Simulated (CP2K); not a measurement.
# A workflow on AlSiH3F2 (SMILES [F][Al]([F])[SiH3]), part 2 of 2

CP2K 2026.2.

### 6 A geometry optimisation at GFN0-xTB (held atoms (6, 4), held value 2.9717 angstrom, restraint k 0.5 a.u.) (run 5)

The input, molecule.inp:

```
&global
    project_name molecule
    run_type GEO_OPT
    print_level LOW
&end global

&motion
    &geo_opt
        optimizer BFGS
        max_iter 100
        max_force 0.001
        rms_force 6.7E-04
    &end geo_opt
    &constraint
        &collective
            colvar 1
            intermolecular T
            target [angstrom] 2.9717
            &restraint
                k 0.5
            &end restraint
        &end collective
    &end constraint
    &print
        &trajectory
            &each
                geo_opt 1
            &end each
        &end trajectory
        &forces ON
            &each
                geo_opt 1
            &end each
        &end forces
        &restart OFF
        &end restart
        &restart_history OFF
        &end restart_history
    &end print
&end motion

&force_eval
    method QUICKSTEP
    &dft
        &qs
            method XTB
            eps_default 1.0E-10
            &xtb
                gfn_type 0
                check_atomic_charges F
            &end xtb
        &end qs
        &poisson
            periodic NONE
            poisson_solver ANALYTIC
        &end poisson
        &scf
            scf_guess ATOMIC
            eps_scf 1.0E-07
            max_scf 150
            added_mos 8
            &diagonalization
                algorithm STANDARD
            &end diagonalization
            &mixing
                method DIRECT_P_MIXING
                alpha 0.4
            &end mixing
            &smear ON
                method FERMI_DIRAC
                electronic_temperature [K] 300
            &end smear
        &end scf
        &print
            &moments
                periodic F
                reference COM
                max_moment 1
            &end moments
            &mulliken OFF
            &end mulliken
            &hirshfeld OFF
            &end hirshfeld
        &end print
    &end dft
    &subsys
        &cell
            abc 11 13.7 12.1
            periodic NONE
        &end cell
        &coord
            SCALED T
            F    0.63435000   0.42335642   0.67049587
            Al   0.58937727   0.40095496   0.54349587
            F    0.61636818   0.29118124   0.49450413
            Si   0.48745909   0.52312285   0.43107438
            H    0.55988636   0.54216664   0.32950413
            H    0.45738600   0.70881876   0.55502645
            H    0.36565000   0.48648781   0.39741322
        &end coord
        &colvar
            &distance
                atoms 6 4
            &end distance
        &end colvar
    &end subsys
&end force_eval
```

On the command line:

```
OMP_NUM_THREADS=1 cp2k.psmp -i molecule.inp -o molecule.out
```

The program printed:

```text
CP2K| version string:                                       CP2K version 2026.2
[...]
 GLOBAL| Method name                                                        CP2K
[...]
 GLOBAL| Run type                                                        GEO_OPT
[...]
                             - Atoms:                                          7
[...]
                             - Spherical basis functions:                     32
[...]
 Number of electrons:                                                         24
[...]
 ENERGY| Total FORCE_EVAL ( QS ) energy [hartree]            -12.570608874458047
[...]
 OPT| Step number                                                              0
[...]
 OPT| Total energy [hartree]                                      -12.5706088745
[...]
 OPT| Step number                                                             92
[...]
 OPT| Total energy [hartree]                                      -12.6939248399
[...]
 OPT| Step number                                                             93
[...]
 OPT| Total energy [hartree]                                      -12.6939248437
[...]
 ***                    GEOMETRY OPTIMIZATION COMPLETED                      ***
[...]
  Fermi energy:                                                -0.34796948536164
[...]
 TB_DIPOLE| Moment [Debye]         -2.90970877       0.32436370      -9.10128935
 TB_DIPOLE| Derivative [a.u.]       0.00000000       0.00000000       0.00000000
 ENERGY| Total FORCE_EVAL ( QS ) energy [hartree]            -12.693924843719390
[...]
```

It took 1.6 s on 1 thread of Arm Neoverse N1, shared host; peak memory 0.14 GiB.

The path in brief:

```csv
step,energy from the first frame kept (eV)
1,0.0000
5,-0.2502
9,-0.3085
13,-0.3590
17,0.5359
21,-0.7007
25,-1.9419
29,-2.1622
33,-2.2281
37,-2.1346
41,-2.6335
45,-3.0641
49,-3.1249
53,-3.1408
57,-3.1556
61,-3.1640
65,-3.1697
69,-3.1708
73,-3.1773
77,-3.1784
81,-3.1817
85,-3.1819
89,-3.1820
93,-3.1821
94,-3.1821
```

After the run. Bond lengths: F1–Al2 1.687 Å, Al2–F3 1.687 Å, Al2–Si4 2.345 Å, Si4–H5 1.467 Å, Al2–H6 1.545 Å, Si4–H7 1.470 Å. Angles: F1–Al2–F3 104.2°, F1–Al2–Si4 118.6°, F3–Al2–Si4 118.5°, F1–Al2–H6 108.6°, F3–Al2–H6 108.6°, Si4–Al2–H6 97.6°, Al2–Si4–H5 139.9°, Al2–Si4–H7 123.6°, H5–Si4–H7 96.5°.

### 7 A structure relaxation at GFN0-xTB (held atoms (6, 4), held value 3.7146 angstrom, restraint k 0.5 a.u.) (run 6)

The input, mol.inp:

```
&GLOBAL
  PROJECT_NAME mol
  RUN_TYPE GEO_OPT
  PRINT_LEVEL LOW
&END GLOBAL
&FORCE_EVAL
  METHOD QUICKSTEP
  &DFT
    CHARGE 0
    MULTIPLICITY 1
    # Quickstep
    &QS
      METHOD XTB
      EPS_DEFAULT 1.0E-10
      &XTB
        GFN_TYPE 0
        CHECK_ATOMIC_CHARGES F
      &END XTB
    &END QS
    # cluster boundary conditions
    &POISSON
      PERIODIC NONE
      POISSON_SOLVER ANALYTIC
    &END POISSON
    &SCF
      SCF_GUESS ATOMIC
      EPS_SCF 1.0E-07
      MAX_SCF 150
      ADDED_MOS 8
      &DIAGONALIZATION
        ALGORITHM STANDARD
      &END DIAGONALIZATION
      &MIXING
        METHOD DIRECT_P_MIXING
        ALPHA 0.4
      &END MIXING
      &SMEAR ON
        METHOD FERMI_DIRAC
        ELECTRONIC_TEMPERATURE [K] 300
      &END SMEAR
    &END SCF
    # extra output
    &PRINT
      &MOMENTS
        PERIODIC F
        REFERENCE COM
        MAX_MOMENT 1
      &END MOMENTS
      &MULLIKEN OFF
      &END MULLIKEN
      &HIRSHFELD OFF
      &END HIRSHFELD
    &END PRINT
  &END DFT
  &SUBSYS
    # vacuum box
    &CELL
      ABC [angstrom] 11 14.4 12.1
      PERIODIC NONE
    &END CELL
    &COORD
      SCALED T
      F    0.63435000   0.40499927   0.67049587
      Al   0.58937727   0.38368677   0.54349587
      F    0.61636818   0.27924927   0.49450413
      Si   0.48745909   0.49991594   0.43107438
      H    0.55988636   0.51803399   0.32950413
      H    0.44986791   0.72075073   0.58601339
      H    0.36565000   0.46506177   0.39741322
    &END COORD
    &COLVAR
      &DISTANCE
        ATOMS 6 4
      &END DISTANCE
    &END COLVAR
  &END SUBSYS
&END FORCE_EVAL
# ionic moves
&MOTION
  &GEO_OPT
    OPTIMIZER BFGS
    MAX_ITER 100
    MAX_FORCE 0.001
    RMS_FORCE 6.7E-04
  &END GEO_OPT
  &CONSTRAINT
    &COLLECTIVE
      COLVAR 1
      INTERMOLECULAR T
      TARGET [angstrom] 3.7146
      &RESTRAINT
        K 0.5
      &END RESTRAINT
    &END COLLECTIVE
  &END CONSTRAINT
  &PRINT
    &TRAJECTORY
      &EACH
        GEO_OPT 1
      &END EACH
    &END TRAJECTORY
    &FORCES ON
      &EACH
        GEO_OPT 1
      &END EACH
    &END FORCES
    &RESTART OFF
    &END RESTART
    &RESTART_HISTORY OFF
    &END RESTART_HISTORY
  &END PRINT
&END MOTION
```

On the command line:

```
OMP_NUM_THREADS=1 cp2k.psmp -i mol.inp > mol.out 2>&1
```

The program printed:

```text
CP2K| version string:                                       CP2K version 2026.2
[...]
 GLOBAL| Method name                                                        CP2K
[...]
 GLOBAL| Run type                                                        GEO_OPT
[...]
 GENERATE| WARNING:: No connections detected for Hydrogen - Atom Nr:         6 !
 GENERATE|  Preliminary Number of Bonds generated:                             0
 GENERATE|  Achieved consistency in connectivity generation.
[...]
                             - Atoms:                                          7
[...]
                             - Spherical basis functions:                     32
[...]
 Number of electrons:                                                         24
[...]
 ENERGY| Total FORCE_EVAL ( QS ) energy [hartree]            -12.561300485237977
[...]
 OPT| Step number                                                              0
[...]
 OPT| Total energy [hartree]                                      -12.5613004852
[...]
 OPT| Step number                                                             76
[...]
 OPT| Total energy [hartree]                                      -12.6917849906
[...]
 OPT| Step number                                                             77
[...]
 OPT| Total energy [hartree]                                      -12.6917851451
[...]
 ***                    GEOMETRY OPTIMIZATION COMPLETED                      ***
[...]
  Fermi energy:                                                -0.34652141687550
[...]
 TB_DIPOLE| Moment [Debye]         -3.18680241      -0.59568255     -10.46046201
 TB_DIPOLE| Derivative [a.u.]       0.00000000       0.00000000       0.00000000
 ENERGY| Total FORCE_EVAL ( QS ) energy [hartree]            -12.691785145121910
[...]
```

Wall time 1.4 s (1 thread of Arm Neoverse N1, shared host); peak memory 0.14 GiB.

The path in brief:

```csv
step,energy from the first frame kept (eV)
1,0.0000
5,-0.4409
9,-0.5218
13,-0.5471
17,-0.5508
21,-0.5569
25,-0.5619
29,-0.6617
33,-1.6267
37,-2.2697
41,-2.3546
45,-2.3672
49,-2.4584
53,-3.1661
57,-3.4764
61,-3.5624
65,-3.6136
69,-3.6324
73,-3.6344
77,-3.6346
78,-3.6346
```

After the run. Bond lengths: F1–Al2 1.698 Å, Al2–F3 1.698 Å, Al2–Si4 2.429 Å, Si4–H5 1.464 Å, Al2–H6 1.609 Å, Si4–H7 1.463 Å. Angles: F1–Al2–F3 100.6°, F1–Al2–Si4 107.2°, F3–Al2–Si4 108.8°, F1–Al2–H6 102.0°, F3–Al2–H6 101.7°, Si4–Al2–H6 132.3°, Al2–Si4–H5 129.0°, Al2–Si4–H7 133.2°, H5–Si4–H7 97.7°.

### 8 Summary of results

The summary covers parts 1 to 2.

| quantity | value |
| --- | --- |
| run 1, GFN0-xTB: total energy at the end | -12.63738 Eh |
| run 1, GFN0-xTB: dipole moment (from atomic charges alone) | 2.85 D |
| run 1, GFN0-xTB: dispersion energy | -3.74 kJ/mol |
| run 2, GFN0-xTB: total energy at the end | -12.62738 Eh |
| run 2, GFN0-xTB: dipole moment (from atomic charges alone) | 8.18 D |
| run 2, GFN0-xTB: dispersion energy | -4.15 kJ/mol |
| run 3, GFN0-xTB: total energy at the end | -12.66796 Eh |
| run 3, GFN0-xTB: dipole moment (from atomic charges alone) | 8.42 D |
| run 3, GFN0-xTB: dispersion energy | -4.12 kJ/mol |
| run 4, GFN0-xTB: total energy at the end | -12.68586 Eh |
| run 4, GFN0-xTB: dipole moment (from atomic charges alone) | 9.22 D |
| run 4, GFN0-xTB: dispersion energy | -4.08 kJ/mol |
| run 5, GFN0-xTB: total energy at the end | -12.69392 Eh |
| run 5, GFN0-xTB: dipole moment (from atomic charges alone) | 9.56 D |
| run 5, GFN0-xTB: dispersion energy | -4.03 kJ/mol |
| run 6, GFN0-xTB: total energy at the end | -12.69179 Eh |
| run 6, GFN0-xTB: dipole moment (from atomic charges alone) | 10.95 D |
| run 6, GFN0-xTB: dispersion energy | -3.98 kJ/mol |

The dipole (run 1, GFN0-xTB) comes from point charges on the atoms alone, without atomic dipoles, so it is partial. The dipole (run 2, GFN0-xTB) comes from point charges on the atoms alone, without atomic dipoles, so it is partial. The dipole (run 3, GFN0-xTB) comes from point charges on the atoms alone, without atomic dipoles, so it is partial. The dipole (run 4, GFN0-xTB) comes from point charges on the atoms alone, without atomic dipoles, so it is partial. The dipole (run 5, GFN0-xTB) comes from point charges on the atoms alone, without atomic dipoles, so it is partial. The dipole (run 6, GFN0-xTB) comes from point charges on the atoms alone, without atomic dipoles, so it is partial.
